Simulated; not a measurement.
# Sb: structure types compared

2 trial structures of Sb are relaxed, then compared.

Method: DFT PBEsol, scalar-relativistic, plane waves, PAW.

### 1 The system as given

The structure is trigonal, space group P3_121 (No. 152). Conventional cell: a = 4.533 Å, b = 4.533 Å, c = 5.143 Å, α = 90.00°, β = 90.00°, γ = 120.00°. Sb (site symmetry 2) is surrounded by 2 Sb at 2.46 Å.

Structure file:

```cif
data_structure
_symmetry_space_group_name_H-M 'P 1'
_symmetry_Int_Tables_number 1
_cell_length_a 4.5329
_cell_length_b 4.5329
_cell_length_c 5.1427
_cell_angle_alpha 90.000
_cell_angle_beta 90.000
_cell_angle_gamma 120.000
_cell_volume 91.51
loop_
_atom_site_label
_atom_site_type_symbol
_atom_site_fract_x
_atom_site_fract_y
_atom_site_fract_z
_atom_site_occupancy
Sb1 Sb 0.22540 0.00000 0.33333 1
Sb2 Sb 0.00000 0.22540 0.66667 1
Sb3 Sb 0.77460 0.77460 0.00000 1
```

This is candidate A: trigonal selenium type (P3_121, No. 152).

### 2 Quick check of gap, pressure and forces (candidate A)

Contents of input.yaml:

```yaml
crystal:
  lattice:
    - [4.5328894119, 0.0, 0.0]
    - [-2.266444706, 3.9255973833, 0.0]
    - [0.0, 0.0, 5.1427147757]
  atoms:
    - { symbol: Sb, position: [0.2254, 0.0, 0.3333333333] }
    - { symbol: Sb, position: [0.0, 0.2254, 0.6666666667] }
    - { symbol: Sb, position: [0.7746, 0.7746, 0.0] }
basis:
  ecutwfc: 420
kpoints:
  mp_grid: { grid: [6, 6, 4] }
hamiltonian:
  xc: pbesol
scf:
  occupations: { method: gaussian, width: 0.1 }
  lower_state_search: "off"
output:
  forces: true
  stress: true
  eigenvalues: true
```

Log, cut to the lines that bear on the results:

```text
Warning: RAYON_NUM_THREADS=1 ignored (pool sized by the plan → 1); use --threads N
[...]
Pseudopotentials: kind: paw
Pseudopotential: Sb, paw, valence charge 15, recommended cutoff 420 eV (normal), Sb.paw
Functional definition: PBEsol
[...]
Crystal: 3 atoms, lattice volume = 91.511 Å³
Basis set: ecut = 420 eV, 1823 PW (Γ), exchange–correlation on 64×64×72 points (8 copies of the dense FFT grid, shifted against one another)
Bands: 27, of which v1, the nominal top of the filled ones, is band 23 counted from 1 (22 counted from 0)
Symmetry: 6 space group operations
Space group: P3121 (ITA 152), of the structure as read, at distance tolerance 4.5e-5 Å
k-points: 24 of 144 (time reversal used)
[...]
SCF iter   7: F=-19221.094737 eV  HF=-19221.094737 eV  |F-HF|=1.66e-9  |Δ(HF+E_count)|=   4.39e-8  Δρ=3.43e-6  dr2=1.28e-8  ethr=2.22e-10  ⟨swp⟩=7.0  Hψ=2612  notcnv=0
[...]
SCF converged after 7 iterations
Free energy (F): -19221.094737 eV
[...]
E sigma→0 (E₀):  -19221.084053 eV
Entropy (-TS):   -0.021366 eV (-7.122 meV/atom)
Fermi energy:    9.312882 eV
[...]
--- Forces (eV/Å), atoms counted from 1 ---
  atom   1  Sb     5.28917646     0.00000000     0.00000000
  atom   2  Sb    -2.64458823     4.58056118    -0.00000000
  atom   3  Sb    -2.64458823    -4.58056118    -0.00000000
[...]
--- Stress (GPa, compression-positive) ---
       11.340664       0.000000       0.000000
       -0.000000      11.340664      -0.000000
        0.000000      -0.000000      25.466926
  P = ⅓ Tr σ = 16.0494 GPa (160.494 kbar)
--- Band table (eV; the first three rows and the last of 24) ---
[... band rows left out ...]
[...]
```

Run time: 2.6 s. Hardware: 1 thread of an x86-64 CPU, shared host; peak memory 0.35 GiB.

From the probe: pressure 16.0 GPa, largest force 5.29 eV/Å, gap on this mesh none (metal). With stress or forces this large, a rough relaxation on a coarse mesh goes ahead of the careful one.

### 3 Coarse relaxation (candidate A)

Changes to input.yaml since step 2:

```diff
@@ -22 +22,6 @@
   eigenvalues: true
+relax:
+  adjacent_minimum: "off"
+  f_tol: 0.04
+  max_steps: 70
+  cell: { stress_tol: 0.4 }
```

Log:

```text
Warning: RAYON_NUM_THREADS=1 ignored (pool sized by the plan → 1); use --threads N
Engine: dft, x86_64-unknown-linux-gnu
Pseudopotentials: kind: paw
Pseudopotential: Sb, paw, valence charge 15, recommended cutoff 420 eV (normal), Sb.paw
Functional definition: PBEsol
  exchange = pbesol_x
  correlation = pbesol_c
Crystal: 3 atoms, lattice volume = 91.511 Å³
Basis set: ecut = 420 eV, 1823 PW (Γ), exchange–correlation on 64×64×72 points (8 copies of the dense FFT grid, shifted against one another)
Bands: 27, of which v1, the nominal top of the filled ones, is band 23 counted from 1 (22 counted from 0)
Symmetry: 6 space group operations
Space group: P3121 (ITA 152), of the structure as read, at distance tolerance 4.5e-5 Å
k-points: 24 of 144 (time reversal used)
Non-local potential: Sb, projectors of the file, l = 0: 2, l = 1: 2, l = 2: 2, l = 3: 2
PAW form: soft (Blöchl's): semilocal exchange-correlation on the pseudo side does not see the compensation charge
PAW frozen core: Sb, regenerated for the run's functional, and the local potential with it (the file was generated under x = pbe(κ = 0.804, μ = 0.2195149727645171), c = pbe(β = 0.06672455060314922))
PAW one-centre angular grid: Sb, 590 points (default); XC on 64 Gauss nodes
Initial density: superposition of atomic densities (neutral atoms: chi_scale 0, normalization atom), corrected by the library's trained network
Initial wavefunctions: pseudopotential atomic-orbital guess
Functional: x = pbesol(κ = 0.804, μ = 0.12345679012345678), c = pbesol(β = 0.046)
SCF iter   1: F=—  HF=-19221.096223 eV  |F-HF|=—  |Δ(HF+E_count)|=         —  Δρ=3.67e-3  dr2=9.44e-3  ethr=1.77e-3  ⟨swp⟩=7.5  Hψ=3102  notcnv=0
preconditioner: auto → Kerker (q_TF=auto, 2.424 Å⁻¹)  [metal: Δε(μ)=0.023 eV  Ē_g=8.370 eV  σ=0.100 eV  W_gap=0.13  n_scr=20 (ndim 8)  ℏωp=15.0 eV  f_vac=0.008  D(μ)=4.25/eV (n_scr^D=28)]
SCF iter   2: F=—  HF=-19221.095270 eV  |F-HF|=—  |Δ(HF+E_count)|=   9.52e-4  Δρ=2.01e-3  dr2=3.61e-3  ethr=2.10e-5  ⟨swp⟩=2.9  Hψ=1382  notcnv=0
SCF iter   3: F=—  HF=-19221.094709 eV  |F-HF|=—  |Δ(HF+E_count)|=   5.61e-4  Δρ=3.93e-4  dr2=2.12e-4  ethr=8.03e-6  ⟨swp⟩=3.0  Hψ=1211  notcnv=0
SCF iter   4: F=—  HF=-19221.094729 eV  |F-HF|=—  |Δ(HF+E_count)|=   1.97e-5  Δρ=1.34e-4  dr2=2.89e-5  ethr=4.71e-7  ⟨swp⟩=2.0  Hψ=818  notcnv=0
SCF iter   5: F=—  HF=-19221.094736 eV  |F-HF|=—  |Δ(HF+E_count)|=   6.47e-6  Δρ=5.40e-5  dr2=3.34e-6  ethr=6.42e-8  ⟨swp⟩=3.0  Hψ=1212  notcnv=0
SCF iter   6: F=—  HF=-19221.094736 eV  |F-HF|=—  |Δ(HF+E_count)|=   9.50e-7  Δρ=1.38e-5  dr2=1.88e-7  ethr=7.41e-9  ⟨swp⟩=3.0  Hψ=1222  notcnv=0
SCF iter   7: F=-19221.094737 eV  HF=-19221.094737 eV  |F-HF|=1.66e-9  |Δ(HF+E_count)|=   4.38e-8  Δρ=3.44e-6  dr2=1.28e-8  ethr=2.22e-10  ⟨swp⟩=7.0  Hψ=2612  notcnv=0
SCF 1 converged in 7 iterations: F = -19221.094737 eV  dr2 = 1.28e-8
relax step   1: F+E_penalty+E_count = -19221.09473653 eV  Δ(F+E_penalty+E_count) = +0.000e0 eV  max|allowed force component| = 5.289e0 eV/Å  Δτ_max = 0.0000 Å  P = +16.049 GPa  Ω = 91.511 Å³  (7 SCF iters, dr2 threshold 1.00e-7 eV, accepted)
Crystal: 3 atoms, lattice volume = 95.547 Å³
Basis set: ecut = 420 eV, 1883 PW (Γ), exchange–correlation on 64×64×72 points (8 copies of the dense FFT grid, shifted against one another)
Initial density: handed on by an earlier stage of this run
Initial wavefunctions: those handed on with the density
iter 1 solved again at ethr=1.71e-4 eV; its pass at ethr=3.10e-3 eV (dr2=7.69e-2 eV) is discarded
SCF iter   1: F=—  HF=-19223.219863 eV  |F-HF|=—  |Δ(HF+E_count)|=         —  Δρ=8.96e-3  dr2=7.72e-2  ethr=1.71e-4  ⟨swp⟩=2.0  Hψ=3841  notcnv=0
preconditioner: auto → Kerker (q_TF=auto, 2.407 Å⁻¹)  [metal: Δε(μ)=0.068 eV  Ē_g=7.702 eV  σ=0.100 eV  W_gap=0.36  n_scr=22 (ndim 8)  ℏωp=14.7 eV  f_vac=0.005  D(μ)=2.55/eV (n_scr^D=20)]
SCF iter   2: F=—  HF=-19223.214977 eV  |F-HF|=—  |Δ(HF+E_count)|=   4.89e-3  Δρ=5.50e-3  dr2=3.60e-2  ethr=1.71e-4  ⟨swp⟩=1.0  Hψ=648  notcnv=0
SCF iter   3: F=—  HF=-19223.207566 eV  |F-HF|=—  |Δ(HF+E_count)|=   7.41e-3  Δρ=8.05e-4  dr2=1.00e-3  ethr=7.99e-5  ⟨swp⟩=2.0  Hψ=824  notcnv=0
SCF iter   4: F=—  HF=-19223.207625 eV  |F-HF|=—  |Δ(HF+E_count)|=   5.86e-5  Δρ=3.01e-4  dr2=1.11e-4  ethr=2.22e-6  ⟨swp⟩=2.3  Hψ=928  notcnv=0
SCF iter   5: F=—  HF=-19223.207637 eV  |F-HF|=—  |Δ(HF+E_count)|=   1.22e-5  Δρ=7.99e-5  dr2=8.37e-6  ethr=2.47e-7  ⟨swp⟩=2.9  Hψ=1204  notcnv=0
SCF iter   6: F=—  HF=-19223.207640 eV  |F-HF|=—  |Δ(HF+E_count)|=   3.05e-6  Δρ=2.12e-5  dr2=4.97e-7  ethr=1.86e-8  ⟨swp⟩=2.1  Hψ=821  notcnv=0
SCF iter   7: F=-19223.207640 eV  HF=-19223.207640 eV  |F-HF|=8.79e-9  |Δ(HF+E_count)|=   1.54e-7  Δρ=5.97e-6  dr2=4.15e-8  ethr=6.67e-10  ⟨swp⟩=6.5  Hψ=2639  notcnv=0
SCF 2 converged in 7 iterations: F = -19223.207640 eV  dr2 = 4.15e-8
relax step   2: F+E_penalty+E_count = -19223.20764019 eV  Δ(F+E_penalty+E_count) = -2.113e0 eV  max|allowed force component| = 1.774e0 eV/Å  Δτ_max = 0.1950 Å  P = +0.126 GPa  Ω = 95.547 Å³  energy of the carried Pulay correction = -9.764e-4 eV  (7 SCF iters, dr2 threshold 3.00e-7 eV, accepted)
Crystal: 3 atoms, lattice volume = 85.848 Å³
Basis set: ecut = 420 eV, 1691 PW (Γ), exchange–correlation on 64×64×72 points (8 copies of the dense FFT grid, shifted against one another)
iter 1 solved again at ethr=4.95e-5 eV; its pass at ethr=3.10e-3 eV (dr2=2.23e-2 eV) is discarded
SCF iter   1: F=—  HF=-19223.997242 eV  |F-HF|=—  |Δ(HF+E_count)|=         —  Δρ=6.39e-3  dr2=2.28e-2  ethr=4.95e-5  ⟨swp⟩=1.9  Hψ=3737  notcnv=0
preconditioner: auto → Kerker (q_TF=auto, 2.450 Å⁻¹)  [metal: Δε(μ)=0.077 eV  Ē_g=8.096 eV  σ=0.100 eV  W_gap=0.41  n_scr=20 (ndim 8)  ℏωp=15.5 eV  f_vac=0.000  D(μ)=2.79/eV (n_scr^D=20)]
SCF iter   2: F=—  HF=-19223.996553 eV  |F-HF|=—  |Δ(HF+E_count)|=   6.88e-4  Δρ=3.97e-3  dr2=1.00e-2  ethr=4.95e-5  ⟨swp⟩=1.0  Hψ=648  notcnv=0
SCF iter   3: F=—  HF=-19223.995818 eV  |F-HF|=—  |Δ(HF+E_count)|=   7.35e-4  Δρ=4.33e-4  dr2=2.25e-4  ethr=2.23e-5  ⟨swp⟩=2.0  Hψ=743  notcnv=0
SCF iter   4: F=—  HF=-19223.995834 eV  |F-HF|=—  |Δ(HF+E_count)|=   1.55e-5  Δρ=1.07e-4  dr2=1.52e-5  ethr=5.00e-7  ⟨swp⟩=2.0  Hψ=826  notcnv=0
SCF iter   5: F=—  HF=-19223.995837 eV  |F-HF|=—  |Δ(HF+E_count)|=   2.65e-6  Δρ=2.93e-5  dr2=1.02e-6  ethr=3.38e-8  ⟨swp⟩=2.0  Hψ=762  notcnv=0
SCF iter   6: F=-19223.995837 eV  HF=-19223.995837 eV  |F-HF|=2.83e-8  |Δ(HF+E_count)|=   1.82e-7  Δρ=8.92e-6  dr2=3.91e-8  ethr=6.67e-10  ⟨swp⟩=7.0  Hψ=3091  notcnv=0
SCF 3 converged in 6 iterations: F = -19223.995837 eV  dr2 = 3.91e-8
relax step   3: F+E_penalty+E_count = -19223.99583672 eV  Δ(F+E_penalty+E_count) = -7.882e-1 eV  max|allowed force component| = 8.305e-1 eV/Å  Δτ_max = 0.1927 Å  P = +0.847 GPa  Ω = 85.848 Å³  energy of the carried Pulay correction = +1.445e-3 eV  (6 SCF iters, dr2 threshold 3.00e-7 eV, accepted)
Crystal: 3 atoms, lattice volume = 85.820 Å³
Basis set: ecut = 420 eV, 1679 PW (Γ), exchange–correlation on 64×64×72 points (8 copies of the dense FFT grid, shifted against one another)
iter 1 solved again at ethr=1.10e-5 eV; its pass at ethr=3.10e-3 eV (dr2=4.93e-3 eV) is discarded
SCF iter   1: F=—  HF=-19224.125303 eV  |F-HF|=—  |Δ(HF+E_count)|=         —  Δρ=3.24e-3  dr2=4.93e-3  ethr=1.10e-5  ⟨swp⟩=2.0  Hψ=4323  notcnv=0
preconditioner: auto → Kerker (q_TF=auto, 2.450 Å⁻¹)  [metal: Δε(μ)=0.030 eV  Ē_g=8.102 eV  σ=0.100 eV  W_gap=0.17  n_scr=22 (ndim 8)  ℏωp=15.5 eV  f_vac=0.000  D(μ)=2.98/eV (n_scr^D=22)]
SCF iter   2: F=—  HF=-19224.125366 eV  |F-HF|=—  |Δ(HF+E_count)|=   6.28e-5  Δρ=1.99e-3  dr2=1.99e-3  ethr=1.10e-5  ⟨swp⟩=1.0  Hψ=648  notcnv=0
SCF iter   3: F=—  HF=-19224.125458 eV  |F-HF|=—  |Δ(HF+E_count)|=   9.23e-5  Δρ=1.50e-4  dr2=1.21e-5  ethr=4.43e-6  ⟨swp⟩=1.5  Hψ=755  notcnv=0
SCF iter   4: F=—  HF=-19224.125462 eV  |F-HF|=—  |Δ(HF+E_count)|=   3.72e-6  Δρ=3.94e-5  dr2=7.55e-7  ethr=2.69e-8  ⟨swp⟩=2.7  Hψ=1218  notcnv=0
SCF iter   5: F=-19224.125462 eV  HF=-19224.125462 eV  |F-HF|=1.22e-8  |Δ(HF+E_count)|=   3.08e-7  Δρ=7.26e-6  dr2=5.36e-8  ethr=6.67e-10  ⟨swp⟩=6.5  Hψ=2971  notcnv=0
SCF 4 converged in 5 iterations: F = -19224.125462 eV  dr2 = 5.36e-8
relax step   4: F+E_penalty+E_count = -19224.12546239 eV  Δ(F+E_penalty+E_count) = -1.296e-1 eV  max|allowed force component| = 3.717e-2 eV/Å  Δτ_max = 0.1089 Å  P = +0.265 GPa  Ω = 85.820 Å³  energy of the carried Pulay correction = +1.452e-3 eV  (5 SCF iters, dr2 threshold 3.00e-7 eV, accepted)
Crystal: 3 atoms, lattice volume = 86.134 Å³
Basis set: ecut = 420 eV, 1657 PW (Γ), exchange–correlation on 64×64×72 points (8 copies of the dense FFT grid, shifted against one another)
iter 1 solved again at ethr=2.18e-7 eV; its pass at ethr=3.10e-3 eV (dr2=9.81e-5 eV) is discarded
SCF iter   1: F=—  HF=-19224.126500 eV  |F-HF|=—  |Δ(HF+E_count)|=         —  Δρ=3.54e-4  dr2=9.09e-5  ethr=2.18e-7  ⟨swp⟩=2.8  Hψ=4395  notcnv=0
preconditioner: auto → Resta (q_TF=auto, 2.448 Å⁻¹)  ε∞=4.7  [insulator: Δε(μ)=0.120 eV  Ē_g=8.074 eV  σ=0.100 eV  W_gap=0.58  n_scr=22 (ndim 8)  ℏωp=15.5 eV  f_vac=0.000  D(μ)=2.00/eV (n_scr^D=8)  ε∞_Penn≈4.7]
SCF iter   2: F=—  HF=-19224.126504 eV  |F-HF|=—  |Δ(HF+E_count)|=   3.90e-6  Δρ=2.19e-4  dr2=3.72e-5  ethr=2.02e-7  ⟨swp⟩=1.0  Hψ=648  notcnv=0
SCF iter   3: F=—  HF=-19224.126509 eV  |F-HF|=—  |Δ(HF+E_count)|=   4.18e-6  Δρ=1.93e-5  dr2=3.81e-7  ethr=8.27e-8  ⟨swp⟩=1.7  Hψ=716  notcnv=0
SCF iter   4: F=-19224.126509 eV  HF=-19224.126509 eV  |F-HF|=2.90e-8  |Δ(HF+E_count)|=   2.46e-7  Δρ=7.88e-6  dr2=5.02e-8  ethr=6.67e-10  ⟨swp⟩=6.5  Hψ=2676  notcnv=0
SCF 5 converged in 4 iterations: F = -19224.126509 eV  dr2 = 5.02e-8
relax step   5: F+E_penalty+E_count = -19224.12650880 eV  Δ(F+E_penalty+E_count) = -1.046e-3 eV  max|allowed force component| = 9.488e-3 eV/Å  Δτ_max = 0.0057 Å  P = -0.062 GPa  Ω = 86.134 Å³  energy of the carried Pulay correction = +1.370e-3 eV  (4 SCF iters, dr2 threshold 3.00e-7 eV, accepted)
Basis set: ecut = 420 eV, 1657 PW (Γ), exchange–correlation on 60×60×80 points (8 copies of the dense FFT grid, shifted against one another)
Initial wavefunctions: pseudopotential atomic-orbital guess (no wavefunctions were taken with the density)
iter 1 solved again at ethr=4.62e-7 eV; its pass at ethr=3.10e-3 eV (dr2=2.08e-4 eV) is discarded
SCF iter   1: F=—  HF=-19224.125398 eV  |F-HF|=—  |Δ(HF+E_count)|=         —  Δρ=9.19e-5  dr2=8.44e-7  ethr=4.62e-7  ⟨swp⟩=2.9  Hψ=4320  notcnv=0
preconditioner: auto → Resta (q_TF=auto, 2.448 Å⁻¹)  ε∞=4.7  [insulator: Δε(μ)=0.119 eV  Ē_g=8.074 eV  σ=0.100 eV  W_gap=0.57  n_scr=22 (ndim 8)  ℏωp=15.5 eV  f_vac=0.000  D(μ)=2.00/eV (n_scr^D=8)  ε∞_Penn≈4.7]
SCF iter   2: F=—  HF=-19224.125396 eV  |F-HF|=—  |Δ(HF+E_count)|=   1.62e-6  Δρ=4.87e-5  dr2=2.47e-7  ethr=1.88e-9  ⟨swp⟩=2.8  Hψ=1293  notcnv=0
SCF iter   3: F=—  HF=-19224.125397 eV  |F-HF|=—  |Δ(HF+E_count)|=   7.37e-7  Δρ=2.32e-6  dr2=2.59e-9  ethr=5.50e-10  ⟨swp⟩=3.0  Hψ=1208  notcnv=0
SCF iter   4: F=-19224.125397 eV  HF=-19224.125397 eV  |F-HF|=3.31e-10  |Δ(HF+E_count)|=   1.46e-9  Δρ=8.53e-7  dr2=4.95e-10  ethr=4.27e-12  ⟨swp⟩=5.5  Hψ=2351  notcnv=0
SCF 6 converged in 4 iterations: F = -19224.125397 eV  dr2 = 4.95e-10
relax step   6: F+E_penalty+E_count = -19224.12539710 eV  Δ(F+E_penalty+E_count) = +1.112e-3 eV  max|allowed force component| = 9.495e-3 eV/Å  Δτ_max = 0.0000 Å  P = -0.072 GPa  Ω = 86.134 Å³  stress off target by 3.10e-1 GPa  SCF on the basis re-selected at this cell (its energy is not comparable with the rows above)  (4 SCF iters)
basis re-selected at this cell: Δ(F+E_penalty+E_count) = +1.112e-3 eV, ΔP = -0.011 GPa vs the last step (what re-selecting the basis moved, of the pressure what is left beyond the Pulay correction that the steps carried, after the strain that the cell walked since its last selection, with what the two solves' SCF thresholds leave and, on support functions, any second-order correction that the steps lacked; it is no measure of the basis error at this ecutwfc). The dense FFT grid was sized anew with the basis: this SCF ran on 30×30×40 points, the steps before it on 32×32×36, so part of this shift can come from that change (see relax.cell in the input reference). This SCF's stress stands 3.10e-1 GPa from its target on what of the cell is left free (relax.cell.stress_tol is 4.00e-1 GPa) and its largest allowed force component is 9.50e-3 eV/Å (relax.f_tol is 4.00e-2 eV/Å): within both
SCF converged after 4 iterations
Free energy (F): -19224.125397 eV
Harris-Foulkes:  -19224.125397 eV  (|F-HF|=3.31e-10)
Internal energy: -19224.115382 eV  (E = F + TS)
E sigma→0 (E₀):  -19224.120389 eV
Entropy (-TS):   -0.010015 eV (-3.338 meV/atom)
Fermi energy:    10.428315 eV
--- Per-component energies (eV) ---
  E_band       = -481.509133
  E_kinetic    = 622.751635
  E_local      = -4625.509307  (includes V_loc(G=0)·N_el)
  E_nonlocal   = 1092.340954
  E_hartree    = 2100.721437
  E_xc         = -412.975637
  E_vxc        = -290.555862  (∫ρ·V_xc dr)
  E_paw        = -13498.871369  (= ΣΔE_a)
  E_vpaw       = -1481.979375  (= ΣTr[D̂ρ^β])
  E_aug_tail   = -0.000005  (compensation charges beyond the density's cutoff)
  E_ewald      = -4503.568662
  E_core_change = 0.995571  (= ΣΔE_core)
  E_smearing   = -0.010015  (= −TS)
  E_closure    = 0.000000  (closes the sum)
  Σ components = -19224.125397   (vs F -19224.125397, Δ=0.00e0)
--- Forces (eV/Å), atoms counted from 1 ---
  atom   1  Sb    -0.00949541    -0.00000000     0.00000000
  atom   2  Sb     0.00474770    -0.00822326     0.00000000
  atom   3  Sb     0.00474770     0.00822326    -0.00000000
  max |Σ_I F_I| component: 8.67e-19 eV/Å
--- Stress (GPa, compression-positive) ---
        0.046791      -0.000000       0.000000
       -0.000000       0.046791      -0.000000
        0.000000      -0.000000      -0.310239
  P = ⅓ Tr σ = -0.0722 GPa (-0.722 kbar)
--- Band table (eV; the first three rows and the last of 24) ---
  k-point 0: bands = ["-18.7514", "-18.7514", "-18.6335", "-18.6335", "-18.6262", "-18.6260", "-18.6260", "-18.6259", "-18.5510", "-18.5476", "-18.5476", "-18.5395", "-18.5392", "-18.5392", "-18.5388", "-2.2844", "2.3251", "2.3251", "9.2741", "9.2825", "9.2825", "9.2910", "10.2844", "10.2844", "13.7255", "13.7255", "13.8877"]
  k-point 1: bands = ["-18.7328", "-18.7328", "-18.6543", "-18.6466", "-18.6466", "-18.6108", "-18.6108", "-18.6053", "-18.5988", "-18.5988", "-18.5580", "-18.5542", "-18.5542", "-18.4862", "-18.4862", "-1.9824", "0.3780", "4.5446", "8.9639", "8.9639", "9.4327", "9.9861", "9.9862", "10.9226", "12.6677", "12.6677", "13.0792"]
  k-point 2: bands = ["-18.6821", "-18.6815", "-18.6815", "-18.6809", "-18.6620", "-18.6543", "-18.6543", "-18.5777", "-18.5777", "-18.5727", "-18.5727", "-18.5727", "-18.5727", "-18.4667", "-18.4667", "-1.0846", "-1.0846", "6.0535", "8.4444", "8.8863", "8.8863", "11.1367", "11.1441", "11.1441", "11.1516", "11.8424", "11.8424"]
  k-point 23: bands = ["-18.6771", "-18.6771", "-18.6762", "-18.6159", "-18.6159", "-18.6157", "-18.6139", "-18.6138", "-18.6138", "-18.5708", "-18.5708", "-18.5708", "-18.5448", "-18.5446", "-18.5446", "1.1476", "1.1560", "1.1560", "5.3660", "5.3683", "5.3683", "12.6932", "12.6932", "12.7040", "13.3914", "13.3923", "13.3923"]
--- Relaxed structure (5 steps of the walk, 5 accepted, 1 SCFs on fresh bases) ---
  F+E_penalty+E_count = -19224.12539710 eV   max|allowed force component| = 9.495e-3 eV/Å   (the final SCF, on the basis selected at the relaxed cell)
  cell:  # Å, volume = 86.1339 Å³
    - [4.278473138426351, 2.7247386626319194e-11, -9.266614604135663e-18]
    - [-2.1392365692367723, 3.705266427272931, 6.398674831435115e-18]
    - [-1.0513284467092122e-17, 2.312713401591903e-18, 5.433326127962505]
  atoms:
    - { symbol: Sb, position: [0.3336973904375599, 3.604773869008128e-18, 0.33333333333333337] }
    - { symbol: Sb, position: [2.9185686851596136e-17, 0.3336973904375599, 0.6666666666666667] }
    - { symbol: Sb, position: [0.6663026095624399, 0.6663026095624398, -2.8543540436145727e-18] }
```

Run time: 15 s. Hardware: 1 thread of an x86-64 CPU, shared host; peak memory 0.37 GiB.

The steps of the relaxation:

| step | E - E(step 1) (eV/cell) | largest force component (eV/Å) | pressure (GPa) | volume (Å³) |
| --- | --- | --- | --- | --- |
| 1 | 0.0000 | 5.2892 | 16.05 | 91.51 |
| 2 | -2.1129 | 1.7742 | 0.13 | 95.55 |
| 3 | -2.9011 | 0.8305 | 0.85 | 85.85 |
| 4 | -3.0307 | 0.0372 | 0.26 | 85.82 |
| 5 | -3.0318 | 0.0095 | -0.06 | 86.13 |
| 6 | -3.0307 | 0.0095 | -0.07 | 86.13 |

Step 1 is the start. Step 6 repeats the geometry before it on a plane-wave basis chosen anew for that cell, so its energy need not be comparable with the rows above.

|  | before | after | change |
| --- | --- | --- | --- |
| a (Å) | 4.533 | 4.278 | -5.6 % |
| b (Å) | 4.533 | 4.278 | -5.6 % |
| c (Å) | 5.143 | 5.433 | +5.7 % |
| volume (Å³/atom) | 30.50 | 28.71 | -5.9 % |
| shortest distance (Å) | 2.464 | 3.062 | +24.3 % |
| space group (0.01 Å) | P3_121 | R-3m | changed |

The run keeps the 6 symmetry operations of the start, so it could not have lowered the symmetry.

(Continued in part 2 of 4.)
